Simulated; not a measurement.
**Li on a two-dimensional sheet of WSe₂ of the 1H type: a line through a two-coordinate scan**

Aim: follow the energy of Li on a two-dimensional sheet of WSe₂ of the 1H type (3 atoms of substrate and one adsorbate in a 1 × 1 cell) along one coordinate, height of Li4 above the plane of Se2, with the other held at position of Li4 along the long diagonal of the hexagonal surface cell, from above Se2 = 3.79 Å.

Computed with an electronic-structure code (DFT PBE+D3(BJ), scalar-relativistic, plane waves, PAW, unless a step's input says otherwise).

27 further runs of the same task are left out: 1 that didn't finish, 26 set aside as unsound or not needed. Runs told in other sessions of the task aren't counted.

## Step 1: The starting structure

It takes space group P3m1 (No. 156, trigonal). The conventional cell has a = 3.286 Å, b = 3.286 Å, c = 20.369 Å, α = 90.00°, β = 90.00°, γ = 120.00°. W (site symmetry 3m) has 6 Se at 2.54 Å and 1 Li at 2.83 Å in its first shell of neighbours. Around Se (site symmetry 3m) lie 3 Li at 2.22 Å and 3 W at 2.54 Å. Around Se (site symmetry 3m) lie 3 W at 2.54 Å. Around Li (site symmetry 3m) lie 3 Se at 2.22 Å.

Structure file:

```
W Se Li
1.0
     3.28575    0.00000    0.00000
    -1.64288    2.84555    0.00000
     0.00000    0.00000   20.36871
W Se Li
1 2 1
Direct
  0.00000 0.00000 0.27907
  0.33333 0.66667 0.36177
  0.33333 0.66667 0.19638
  0.00000 0.00000 0.41823
```

This is the geometry of the first run shown, built on a cell relaxed beforehand with the same method.

## Step 2: The scan

Atoms count from 1 in the order of the input.

Li is moved along a line over the surface and along the normal, above a rigid substrate.

First coordinate, position of Li4 along the long diagonal of the hexagonal surface cell, from above Se2: 9 values from 0.00 to 5.06 Å, periodic. Second coordinate, height of Li4 above the plane of Se2: 8 values from 1.15 to 4.23 Å.

Nothing else is relaxed. Points are written as (first, second).

## Step 3: The run at (3.79 Å, 1.15 Å)

A dipole layer in the vacuum cancels the field that periodic copies would set up if the slab's two faces differ.

Contents of input.yaml:

```yaml
crystal:
  lattice:
    - [3.2857527971, 0.0, 0.0]
    - [-1.6428763986, 2.8455453929, 0.0]
    - [0.0, 0.0, 20.3687094464]
  atoms:
    - { symbol: W, position: [0.0, 0.0, 0.2790728955] }
    - { symbol: Se, position: [0.3333333333, 0.6666666667, 0.3617661426] }
    - { symbol: Se, position: [0.3333333333, 0.6666666667, 0.1963796484] }
    - { symbol: Li, position: [1.0, 0.0, 0.4182252915], spin: 1.0 }
basis:
  ecutwfc: 420
kpoints:
  mp_grid: { grid: [9, 9, 1] }
hamiltonian:
  xc: pbe
  pseudopotentials: { kind: paw, paw: { folder: soft_1 } }
  dispersion: d3bj
scf:
  occupations: { method: gaussian, width: 0.05 }
output:
  forces: true
  eigenvalues: true
  populations: true
magnetization:
  spin_polarized: true
efield:
  axis: 3
  dipole_correction: true
  ramp_width: 0.04
```

The run is started by

```bash
$ dft run input.yaml --threads 2 --pin off --max-ram 6144MiB --backend cpu --events-out ev --progress --plain --runs-dir out
```

What it wrote, cut to the lines that bear on the results:

```text
Warning: RAYON_NUM_THREADS=2 ignored (pool sized by the plan → 2); use --threads N
[...]
Pseudopotentials: kind: paw
Pseudopotential: W, paw, valence charge 14, recommended cutoff 420 eV (normal), <dir>
Pseudopotential: Se, paw, valence charge 16, recommended cutoff 420 eV (normal), <dir>
Pseudopotential: Li, paw, valence charge 3, recommended cutoff 420 eV (normal), <dir>
Functional definition: PBE
[...]
Crystal: 4 atoms, lattice volume = 190.443 Å³
Basis set: ecut = 420 eV, 3813 PW (Γ), exchange–correlation on 48×48×288 points (8 copies of the dense FFT grid, shifted against one another)
Bands: 30, of which v1, the nominal top of the filled ones, is band 25 counted from 1 (24 counted from 0)
Symmetry: 6 space group operations
k-points: 12 of 81 (time reversal used)
[...]
Starting moments: Σ|m| = 1 μB on 1 of 4 sites
[...]
SCF iter   1: F=—  HF=-21530.727867 eV  |F-HF|=—  |Δ(HF+E_count)|=         —  Δρ=3.43e-2 (↑3.41e-2 ↓3.43e-2)  dr2=2.31e0  dr2_m=1.85e0  M=0.256 μB ∫|m|=0.259 μB  β_m=0.30  ethr=3.10e-3  p=-0.000 e·Å  D=-1.82e-6 V/Å  ΔV_dip=0.00 eV  dr2_dipole=4.43e-2  V_vac-E_F(+/−)=5.33/5.33 eV  [...]
spin-set hold released at iteration 9 (site moments contracting): the magnetisation degrees of freedom join the quasi-Newton model from the next iteration; the mixer history was flushed
[...]
density mixer auto → broyden: no gap read (density of states about μ 1.09 of a free-electron gas's, 14 screened modes)
[...]
WARN: the starting moments were not kept: the SCF closed with an absolute magnetisation of 1.8e-4 μB, where they sum to 1 μB in size (1 site). That is at most 0.1 of that sum. Measured as dr2_m measures the in/out step, that magnetisation stands 2.8e-9 eV from none, at or under the [...]
this state was not tested for a lower state beside it, because the mixer in use, unlike msr1, does not test its closes by its own steps (another_mixer; see scf.mixing.algorithm and scf.lower_state_search)
SCF converged after 26 iterations
Magnetization: 0.0002 μB (24.5001 up, 24.4999 down)
Absolute magnetization: 0.0002 μB (∫|ρ↑−ρ↓|, with the PAW one-centre terms)
Spin contamination: 0.0000 ħ² per cell (⟨S²⟩ above its minimum at these occupations)
Per-site moments (μB) at R_I (Å): [(6.695514931329858e-5, 1.0464641800232815), (3.883498825201808e-6, 0.9150830506159484), (3.673562596425735e-7, 1.0464641800232815), (8.275219444367682e-6, 0.9150830506159484)]
Free energy (F): -21530.915241 eV
[...]
E sigma→0 (E₀):  -21530.912937 eV
Entropy (-TS):   -0.004608 eV (-1.152 meV/atom)
Fermi energy:    2.605228 eV
Dipole field:    D = 0.029525 V/Å  (p = 0.031074 e·Å, saw-weighted, corrected)
Work function:   Φ+ = 3.1810 eV   Φ− = 3.7824 eV
Levels:          The Fermi level and band energies are counted from a zero that moves with the ramp; work functions are not
[...]
--- Forces (eV/Å), atoms counted from 1 ---
  atom   1  W      0.00000000     0.00000000    -1.45080356
  atom   2  Se    -0.00000000    -0.00000000     0.02863865
  atom   3  Se    -0.00000000    -0.00000000    -0.20355823
  atom   4  Li     0.00000000     0.00000000     1.62573609
[...]
--- Band table (eV; the first three rows and the last of 24) ---
[...]
--- Löwdin populations: 4 sites ---
  site symbol       q [e]    m [muB]
     0      W     13.7240     0.0001
     1     Se     16.4563     0.0000
     2     Se     16.0467     0.0000
     3     Li      2.4490     0.0000
  spilling = 0.006611 (of n_electrons = 49.000000)
```

Run time: 15 s. Hardware: 2 threads of AMD EPYC 7R43 (Zen 3), shared host; peak memory 0.52 GiB.

From the log: work function 3.18 eV (top face), 3.78 eV (bottom face); dipole along +c 0.031 e·Å per cell.

## Step 4: The run at (3.79 Å, 1.52 Å)

Changes to input.yaml since step 3:

```diff
@@ -9,3 +9,3 @@
     - { symbol: Se, position: [0.3333333333, 0.6666666667, 0.1963796484] }
-    - { symbol: Li, position: [1.0, 0.0, 0.4182252915], spin: 1.0 }
+    - { symbol: Li, position: [1.0, 0.0, 0.436390409], spin: 1.0 }
 basis:
```

The run is started by

```bash
$ dft run input.yaml --threads 2 --pin off --max-ram 6144MiB --backend cpu --events-out ev --progress --plain --runs-dir out
```

What it wrote, cut to the lines that bear on the results:

```text
[...]
WARN: the starting moments were not kept: the SCF closed with an absolute magnetisation of 8.4e-5 μB, where they sum to 1 μB in size (1 site). That is at most 0.1 of that sum. Measured as dr2_m measures the in/out step, that magnetisation stands 9.2e-10 eV from none, at or under the [...]
this state was not tested for a lower state beside it, because the mixer in use, unlike msr1, does not test its closes by its own steps (another_mixer; see scf.mixing.algorithm and scf.lower_state_search)
SCF converged after 19 iterations
Magnetization: 0.0001 μB (24.5000 up, 24.5000 down)
Absolute magnetization: 0.0001 μB (∫|ρ↑−ρ↓|, with the PAW one-centre terms)
Spin contamination: 0.0000 ħ² per cell (⟨S²⟩ above its minimum at these occupations)
Per-site moments (μB) at R_I (Å): [(4.164606537672711e-5, 1.0464641800232815), (1.8524686689871488e-8, 1.0027334386849136), (-2.2931375601956693e-6, 1.0464641800232815), (3.2992427853226156e-6, 1.0027334386849136)]
Free energy (F): -21531.304016 eV
[...]
E sigma→0 (E₀):  -21531.302278 eV
Entropy (-TS):   -0.003475 eV (-0.869 meV/atom)
Fermi energy:    2.513015 eV
Dipole field:    D = 0.007607 V/Å  (p = 0.008006 e·Å, saw-weighted, corrected)
Work function:   Φ+ = 3.6112 eV   Φ− = 3.7662 eV
Levels:          The Fermi level and band energies are counted from a zero that moves with the ramp; work functions are not
[...]
--- Forces (eV/Å), atoms counted from 1 ---
  atom   1  W     -0.00000000     0.00000000    -0.97718209
  atom   2  Se     0.00000000    -0.00000000     0.58955776
  atom   3  Se    -0.00000000    -0.00000000    -0.18186549
  atom   4  Li     0.00000000     0.00000000     0.56948904
[...]
--- Band table (eV; the first three rows and the last of 24) ---
[...]
--- Löwdin populations: 4 sites ---
  site symbol       q [e]    m [muB]
     0      W     13.6995     0.0001
     1     Se     16.4010     0.0000
     2     Se     16.0505    -0.0000
     3     Li      2.5389     0.0000
  spilling = 0.006327 (of n_electrons = 49.000000)
```

Wall time 15 s (2 threads of AMD EPYC 7R43 (Zen 3), shared host); peak memory 0.51 GiB.

From the log: work function 3.61 eV (top face), 3.77 eV (bottom face); dipole along +c 0.008 e·Å per cell.

## Step 5: Point (3.79 Å, 2.26 Å)

Changes to input.yaml since step 4:

```diff
@@ -9,3 +9,3 @@
     - { symbol: Se, position: [0.3333333333, 0.6666666667, 0.1963796484] }
-    - { symbol: Li, position: [1.0, 0.0, 0.436390409], spin: 1.0 }
+    - { symbol: Li, position: [1.0, 0.0, 0.472720644], spin: 1.0 }
 basis:
```

The run is started by

```bash
$ dft run input.yaml --threads 2 --pin off --max-ram 6144MiB --backend cpu --events-out ev --progress --plain --runs-dir out
```

What it wrote, cut to the lines that bear on the results:

```text
[...]
WARN: the starting moments were not kept: the SCF closed with an absolute magnetisation of 2.6e-5 μB, where they sum to 1 μB in size (1 site). That is at most 0.1 of that sum. Measured as dr2_m measures the in/out step, that magnetisation stands 4.3e-11 eV from none, at or under the [...]
this state was not tested for a lower state beside it, because the mixer in use, unlike msr1, does not test its closes by its own steps (another_mixer; see scf.mixing.algorithm and scf.lower_state_search)
SCF converged after 19 iterations
Magnetization: 0.0000 μB (24.5000 up, 24.5000 down)
Absolute magnetization: 0.0000 μB (∫|ρ↑−ρ↓|, with the PAW one-centre terms)
Spin contamination: 0.0000 ħ² per cell (⟨S²⟩ above its minimum at these occupations)
Per-site moments (μB) at R_I (Å): [(3.6534707336008977e-6, 1.0464641800232815), (6.219733747173949e-7, 1.046464180023282), (-4.4483050545344006e-7, 1.0464641800232815), (7.216591331565806e-6, 1.217142313859246)]
Free energy (F): -21531.376907 eV
[...]
E sigma→0 (E₀):  -21531.375856 eV
Entropy (-TS):   -0.002103 eV (-0.526 meV/atom)
Fermi energy:    2.307205 eV
Dipole field:    D = 0.006328 V/Å  (p = 0.006660 e·Å, saw-weighted, corrected)
Work function:   Φ+ = 3.8544 eV   Φ− = 3.9833 eV
Levels:          The Fermi level and band energies are counted from a zero that moves with the ramp; work functions are not
[...]
--- Forces (eV/Å), atoms counted from 1 ---
  atom   1  W      0.00000000     0.00000000    -0.41069384
  atom   2  Se     0.00000000     0.00000000     0.66097953
  atom   3  Se    -0.00000000    -0.00000000    -0.10685805
  atom   4  Li    -0.00000000    -0.00000000    -0.14342563
[...]
--- Band table (eV; the first three rows and the last of 24) ---
[...]
--- Löwdin populations: 4 sites ---
  site symbol       q [e]    m [muB]
     0      W     13.6651     0.0000
     1     Se     16.2632     0.0000
     2     Se     16.0619    -0.0000
     3     Li      2.7262     0.0000
  spilling = 0.005785 (of n_electrons = 49.000000)
```

It took 15 s on 2 threads of AMD EPYC 7R43 (Zen 3), shared host; peak memory 0.53 GiB.

Read from this run: work function 3.85 eV (top face), 3.98 eV (bottom face); dipole along +c 0.007 e·Å per cell.

## Step 6: The run at (3.79 Å, 2.63 Å)

Changes to input.yaml since step 5:

```diff
@@ -9,3 +9,3 @@
     - { symbol: Se, position: [0.3333333333, 0.6666666667, 0.1963796484] }
-    - { symbol: Li, position: [1.0, 0.0, 0.472720644], spin: 1.0 }
+    - { symbol: Li, position: [1.0, 0.0, 0.4908857615], spin: 1.0 }
 basis:
```

The run is started by

```bash
$ dft run input.yaml --threads 2 --pin off --max-ram 6144MiB --backend cpu --events-out ev --progress --plain --runs-dir out
```

What it wrote, cut to the lines that bear on the results:

```text
[...]
WARN: the starting moments were not kept: the SCF closed with an absolute magnetisation of 8.6e-5 μB, where they sum to 1 μB in size (1 site). That is at most 0.1 of that sum. Measured as dr2_m measures the in/out step, that magnetisation stands 4.4e-10 eV from none, at or under the [...]
this state was not tested for a lower state beside it, because the mixer in use, unlike msr1, does not test its closes by its own steps (another_mixer; see scf.mixing.algorithm and scf.lower_state_search)
SCF converged after 20 iterations
Magnetization: -0.0001 μB (24.5000 up, 24.5000 down)
Absolute magnetization: 0.0001 μB (∫|ρ↑−ρ↓|, with the PAW one-centre terms)
Spin contamination: 0.0000 ħ² per cell (⟨S²⟩ above its minimum at these occupations)
Per-site moments (μB) at R_I (Å): [(-1.6017246049320803e-5, 1.0464641800232815), (-3.6818739869828703e-7, 1.046464180023282), (-1.9157812165558874e-7, 1.0464641800232815), (-2.8008062797018613e-5, 1.3376468576511982)]
Free energy (F): -21531.318023 eV
[...]
E sigma→0 (E₀):  -21531.316907 eV
Entropy (-TS):   -0.002233 eV (-0.558 meV/atom)
Fermi energy:    2.281194 eV
Dipole field:    D = 0.009609 V/Å  (p = 0.010113 e·Å, saw-weighted, corrected)
Work function:   Φ+ = 3.8203 eV   Φ− = 4.0161 eV
Levels:          The Fermi level and band energies are counted from a zero that moves with the ramp; work functions are not
[...]
--- Forces (eV/Å), atoms counted from 1 ---
  atom   1  W      0.00000000     0.00000000    -0.22966305
  atom   2  Se     0.00000000     0.00000000     0.45910268
  atom   3  Se    -0.00000000    -0.00000000    -0.06884175
  atom   4  Li    -0.00000000    -0.00000000    -0.16059923
[...]
--- Band table (eV; the first three rows and the last of 24) ---
[...]
--- Löwdin populations: 4 sites ---
  site symbol       q [e]    m [muB]
     0      W     13.6521    -0.0000
     1     Se     16.2033    -0.0000
     2     Se     16.0675    -0.0000
     3     Li      2.8030    -0.0000
  spilling = 0.005595 (of n_electrons = 49.000000)
```

Wall time 12 s (2 threads of AMD EPYC 7R43 (Zen 3), shared host); peak memory 0.53 GiB.

This gives work function 3.82 eV (top face), 4.02 eV (bottom face); dipole along +c 0.010 e·Å per cell.

## Step 7: Point (3.79 Å, 3.03 Å)

Changes to input.yaml since step 6:

```diff
@@ -9,3 +9,3 @@
     - { symbol: Se, position: [0.3333333333, 0.6666666667, 0.1963796484] }
-    - { symbol: Li, position: [1.0, 0.0, 0.4908857615], spin: 1.0 }
+    - { symbol: Li, position: [1.0, 0.0, 0.5105237263], spin: 1.0 }
 basis:
```

The run is started by

```bash
$ dft run input.yaml --threads 2 --pin off --max-ram 6144MiB --backend cpu --events-out ev --progress --plain --runs-dir out
```

What it wrote, cut to the lines that bear on the results:

```text
Warning: RAYON_NUM_THREADS=2 ignored (pool sized by the plan → 2); use --threads N
[...]
Pseudopotentials: kind: paw
Pseudopotential: W, paw, valence charge 14, recommended cutoff 420 eV (normal), <dir>
Pseudopotential: Se, paw, valence charge 16, recommended cutoff 420 eV (normal), <dir>
Pseudopotential: Li, paw, valence charge 3, recommended cutoff 420 eV (normal), <dir>
Functional definition: PBE
[...]
Crystal: 4 atoms, lattice volume = 190.443 Å³
Basis set: ecut = 420 eV, 3813 PW (Γ), exchange–correlation on 48×48×288 points (8 copies of the dense FFT grid, shifted against one another)
Bands: 30, of which v1, the nominal top of the filled ones, is band 25 counted from 1 (24 counted from 0)
Symmetry: 6 space group operations
k-points: 12 of 81 (time reversal used)
[...]
Starting moments: Σ|m| = 1 μB on 1 of 4 sites
[...]
WARN: the starting moments were not kept: the SCF closed with an absolute magnetisation of 1.0e-5 μB, where they sum to 1 μB in size (1 site). That is at most 0.1 of that sum. Measured as dr2_m measures the in/out step, that magnetisation stands 6.8e-12 eV from none, at or under the [...]
Per-site moments (μB) at R_I (Å): [(-2.205193894487151e-7, 1.0464641800232815), (5.019873226922022e-7, 1.046464180023282), (6.639735862891545e-7, 1.0464641800232815), (3.9480942929367375e-6, 1.3553730288169972)]
Free energy (F): -21531.253049 eV
[...]
E sigma→0 (E₀):  -21531.252027 eV
Entropy (-TS):   -0.002044 eV (-0.511 meV/atom)
Fermi energy:    2.370135 eV
Dipole field:    D = 0.016409 V/Å  (p = 0.017270 e·Å, saw-weighted, corrected)
Work function:   Φ+ = 3.6227 eV   Φ− = 3.9570 eV
Levels:          The Fermi level and band energies are counted from a zero that moves with the ramp; work functions are not
[...]
--- Forces (eV/Å), atoms counted from 1 ---
  atom   1  W      0.00000000     0.00000000    -0.10066481
  atom   2  Se     0.00000000    -0.00000000     0.30722160
  atom   3  Se    -0.00000000    -0.00000000    -0.04515792
  atom   4  Li    -0.00000000    -0.00000000    -0.16141093
[...]
--- Band table (eV; the first three rows and the last of 24) ---
[...]
--- Löwdin populations: 4 sites ---
  site symbol       q [e]    m [muB]
     0      W     13.6439    -0.0000
     1     Se     16.1572     0.0000
     2     Se     16.0717     0.0000
     3     Li      2.8572     0.0000
  spilling = 0.005510 (of n_electrons = 49.000000)
```

Wall time 14 s (2 threads of AMD EPYC 7R43 (Zen 3), shared host); peak memory 0.53 GiB.

From the log: work function 3.62 eV (top face), 3.96 eV (bottom face); dipole along +c 0.017 e·Å per cell.

## Step 8: Point (3.79 Å, 4.23 Å)

Changes to input.yaml since step 7:

```diff
@@ -9,3 +9,3 @@
     - { symbol: Se, position: [0.3333333333, 0.6666666667, 0.1963796484] }
-    - { symbol: Li, position: [1.0, 0.0, 0.5105237263], spin: 1.0 }
+    - { symbol: Li, position: [1.0, 0.0, 0.5694376208], spin: 1.0 }
 basis:
```

The run is started by

```bash
$ dft run input.yaml --threads 2 --pin off --max-ram 6144MiB --backend cpu --events-out ev --progress --plain --runs-dir out
```

What it wrote, cut to the lines that bear on the results:

```text
Warning: RAYON_NUM_THREADS=2 ignored (pool sized by the plan → 2); use --threads N
[...]
Pseudopotentials: kind: paw
Pseudopotential: W, paw, valence charge 14, recommended cutoff 420 eV (normal), <dir>
Pseudopotential: Se, paw, valence charge 16, recommended cutoff 420 eV (normal), <dir>
Pseudopotential: Li, paw, valence charge 3, recommended cutoff 420 eV (normal), <dir>
Functional definition: PBE
[...]
Crystal: 4 atoms, lattice volume = 190.443 Å³
Basis set: ecut = 420 eV, 3813 PW (Γ), exchange–correlation on 48×48×288 points (8 copies of the dense FFT grid, shifted against one another)
Bands: 30, of which v1, the nominal top of the filled ones, is band 25 counted from 1 (24 counted from 0)
Symmetry: 6 space group operations
k-points: 12 of 81 (time reversal used)
[...]
Starting moments: Σ|m| = 1 μB on 1 of 4 sites
[...]
Free energy (F): -21531.093161 eV
[...]
E sigma→0 (E₀):  -21531.092363 eV
Entropy (-TS):   -0.001595 eV (-0.399 meV/atom)
Fermi energy:    2.622472 eV
Dipole field:    D = 0.022962 V/Å  (p = 0.024167 e·Å, saw-weighted, corrected)
Work function:   Φ+ = 3.2397 eV   Φ− = 3.7076 eV
Levels:          The Fermi level and band energies are counted from a zero that moves with the ramp; work functions are not
[...]
--- Forces (eV/Å), atoms counted from 1 ---
  atom   1  W      0.00000000     0.00000000     0.00489408
  atom   2  Se    -0.00000000    -0.00000000     0.10281669
  atom   3  Se    -0.00000000    -0.00000000    -0.01373762
  atom   4  Li    -0.00000000    -0.00000000    -0.09399238
[...]
--- Band table (eV; the first three rows and the last of 24) ---
[...]
--- Löwdin populations: 4 sites ---
  site symbol       q [e]    m [muB]
     0      W     13.6357     0.0023
     1     Se     16.0953     0.0004
     2     Se     16.0770     0.0002
     3     Li      2.9253     0.0290
  spilling = 0.005443 (of n_electrons = 49.000000)
```

Wall time 13 s (2 threads of AMD EPYC 7R43 (Zen 3), shared host); peak memory 0.53 GiB.

This gives work function 3.24 eV (top face), 3.71 eV (bottom face); dipole along +c 0.024 e·Å per cell.

## Step 9: Results

| height of Li4 above the plane of Se2 (Å) | step | energy (meV) | slope (meV per Å) | magnetic moment (μB per cell) | work function of the top face (eV) | dipole moment (e·Å) |
| --- | --- | --- | --- | --- | --- | --- |
| 1.15 | 3 | 488 | −1626 | 0.000 | 3.18 | 0.031 |
| 1.52 | 4 | 99 | −570 | 0.000 | 3.61 | 0.008 |
| 1.89 | – | 0 | −42 | 0.000 | 3.77 | 0.004 |
| 2.26 | 5 | 26 | 143 | 0.000 | 3.85 | 0.007 |
| 2.63 | 6 | 85 | 161 | 0.000 | 3.82 | 0.010 |
| 3.03 | 7 | 150 | 161 | 0.000 | 3.62 | 0.017 |
| 3.53 | – | 226 | 142 | 0.000 | 3.41 | 0.023 |
| 4.23 | 8 | 310 | 94 | 0.038 | 3.24 | 0.024 |

Energies count from the lowest point of the line. Rows without a step come from runs not printed here or follow by symmetry. Slopes come from the forces (and the stress, where the cell changes), not from differences of energies.

The lowest point computed on the line is at 1.89 Å. A fit to energies and slopes at the lowest point and its two neighbours puts the minimum at 1.942 Å, with a curvature of about 740 meV per Å². The well is lopsided: two grid steps out, the energy rises by 488 meV towards smaller values and 85 meV towards larger ones. The highest point computed, at 1.15 Å, lies 488 meV above the lowest. This is one cut through a surface in two coordinates; it holds the lowest point sampled, which need not be a minimum. The host is rigid and the atom is kept to this plane, so wells and barriers of the map are not those of diffusion. The runs treat W without spin-orbit coupling.
